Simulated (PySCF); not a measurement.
**C2H7NOSi (SMILES CO/C=N/[SiH3]): levels of theory compared**

Aim: a comparison of 3 runs (PBE/ANO-RCC-MB, PBE/ANO-RCC-VDZ, PBE/ANO-RCC-VDZP) of C2H7NOSi. 

The results are computed with PySCF 2.14.0.

### 1 The structure to begin with

C2H7NOSi: 12 atoms, total charge 0, spin state singlet. As SMILES, `CO/C=N/[SiH3]`. Geometry: relaxed at GFN2-xTB. This is one conformer, not always the lowest.

Bond lengths: C1–O2 1.419 Å, O2–C3 1.327 Å, C3–N4 1.252 Å, N4–Si5 1.719 Å, C1–H6 1.087 Å, C1–H7 1.092 Å, C1–H8 1.092 Å, C3–H9 1.097 Å, Si5–H10 1.465 Å, Si5–H11 1.460 Å, Si5–H12 1.465 Å. Some angles: C1–O2–C3 115.9°, O2–C3–N4 123.5°, C3–N4–Si5 132.6°, O2–C1–H6 106.4°, O2–C1–H7 110.2°, O2–C1–H8 110.3°, O2–C3–H9 109.1°, N4–C3–H9 127.4°, N4–Si5–H10 111.6°, N4–Si5–H11 102.5°.

### 2 The energy at PBE/ANO-RCC-MB (sfX2C) (run 1)

input.py

```python
from pyscf import gto, dft

mol = gto.M(
    atom='''
C     -1.970400     0.361990     0.821780
O     -0.761090     0.596980     1.525610
C      0.356770     0.319680     0.865970
N      0.375820    -0.125390    -0.303690
Si     1.659170    -0.559330    -1.362520
H     -2.776950     0.631940     1.499120
H     -2.005510     0.972280    -0.082920
H     -2.042520    -0.688930     0.534340
H      1.217670     0.543770     1.508480
H      2.557960     0.570280    -1.613050
H      0.947850    -0.951940    -2.576010
H      2.441230    -1.671340    -0.817120
''',
    spin=0,
    charge=0,
    max_memory=1860,
    basis='ano-rcc-mb',
    verbose=4,
)

mf = dft.RKS(mol)
mf.xc = 'pbe'
mf = mf.sfx2c1e()
mf.grids.level = 4
mf.conv_tol = 1e-10
mf.kernel()
if not mf.converged:
    mf = mf.newton().run(mf.mo_coeff, mf.mo_occ)

etot = mf.e_tot
print('E = %.10f Eh' % etot)
```

Run with:

```sh
$ OMP_NUM_THREADS=1 python input.py
```

The log of the run:

```text
PySCF version 2.14.0

[... 89 lines left out ...]
converged SCF energy = -499.897318998759
E = -499.8973189988 Eh
```

Run time: 32 s. Hardware: 1 thread of Intel Xeon Platinum 8175M at 2.50GHz (Skylake/Cascade Lake), shared host; peak memory 0.29 GiB.

### 3 A single-point energy at PBE/ANO-RCC-VDZ (sfX2C) (run 2)

job.py

```python
from pyscf import gto, dft

mol = gto.Mole()
mol.atom = '''
C   -1.970400   0.361990   0.821780
O   -0.761090   0.596980   1.525610
C    0.356770   0.319680   0.865970
N    0.375820  -0.125390  -0.303690
Si   1.659170  -0.559330  -1.362520
H   -2.776950   0.631940   1.499120
H   -2.005510   0.972280  -0.082920
H   -2.042520  -0.688930   0.534340
H    1.217670   0.543770   1.508480
H    2.557960   0.570280  -1.613050
H    0.947850  -0.951940  -2.576010
H    2.441230  -1.671340  -0.817120
'''
mol.basis = 'ano-rcc-vdz'
mol.max_memory = 1860
mol.verbose = 3
mol.build()

ks = dft.RKS(mol)
ks.xc = 'pbe'
ks = ks.sfx2c1e()
ks.grids.level = 4
ks.conv_tol = 1e-10
ks.kernel()
if not ks.converged:
    ks = ks.newton().run(ks.mo_coeff, ks.mo_occ)

etot = ks.e_tot
print('E = %.10f Eh' % etot)
```

Run with:

```sh
$ OMP_NUM_THREADS=1 python job.py
```

The log of the run:

```text
converged SCF energy = -500.158317910897
E = -500.1583179109 Eh
```

Wall time 37 s (1 thread of Intel Xeon Platinum 8175M at 2.50GHz (Skylake/Cascade Lake), shared host); peak memory 0.35 GiB.

### 4 The energy at PBE/ANO-RCC-VDZP (sfX2C) (run 3)

mol.xyz

```xyz
12
C2H7NOSi
C     -1.970400     0.361990     0.821780
O     -0.761090     0.596980     1.525610
C      0.356770     0.319680     0.865970
N      0.375820    -0.125390    -0.303690
Si     1.659170    -0.559330    -1.362520
H     -2.776950     0.631940     1.499120
H     -2.005510     0.972280    -0.082920
H     -2.042520    -0.688930     0.534340
H      1.217670     0.543770     1.508480
H      2.557960     0.570280    -1.613050
H      0.947850    -0.951940    -2.576010
H      2.441230    -1.671340    -0.817120
```

run.py

```python
from pyscf import gto, dft

mol = gto.M(
    atom='mol.xyz',
    verbose=3,
    basis='ano-rcc-vdzp',
    max_memory=1860,
)

calc0 = dft.RKS(mol, xc='pbe')
calc0 = calc0.sfx2c1e()
calc0.grids.level = 4
calc0.conv_tol = 1e-10
calc0.kernel()
if not calc0.converged:
    calc0 = calc0.newton().run(calc0.mo_coeff, calc0.mo_occ)

e_tot = calc0.e_tot
print(f'total energy: {e_tot:.8f} hartree')
```

Run with:

```sh
$ OMP_NUM_THREADS=1 python run.py
```

The log of the run:

```text
converged SCF energy = -500.280496781421
total energy: -500.28049678 hartree
```

It took 1.7 min on 1 thread of Intel Xeon Platinum 8175M at 2.50GHz (Skylake/Cascade Lake), shared host; peak memory 0.59 GiB.

### 5 All runs side by side

```csv
run,level,energy (Eh),dipole moment (D),HOMO energy (eV),LUMO energy (eV),wall time
1,PBE/ANO-RCC-MB (sfX2C),-499.897319,0.30,-6.00,-1.45,32 s
2,PBE/ANO-RCC-VDZ (sfX2C),-500.158318,0.06,-5.66,-1.05,37 s
3,PBE/ANO-RCC-VDZP (sfX2C),-500.280497,0.91,-5.85,-1.08,1.7 min
```

### 6 What came out

| quantity | value |
| --- | --- |
| run 3: total energy | -500.28050 Eh |
| run 3: dipole moment | 0.91 D |
| run 3: HOMO energy | -5.85 eV |
| run 3: LUMO energy | -1.08 eV |
| run 3: HOMO–LUMO gap | 4.78 eV |

The dipole moment (its size) runs from 0.06 D (PBE/ANO-RCC-VDZ) to 0.91 D (PBE/ANO-RCC-VDZP). The HOMO–LUMO gap runs from 4.54 eV (PBE/ANO-RCC-MB) to 4.78 eV (PBE/ANO-RCC-VDZP). In run 1 the basis is minimal, so the values are rough. All runs together took 2.8 min, the longest 1.7 min.
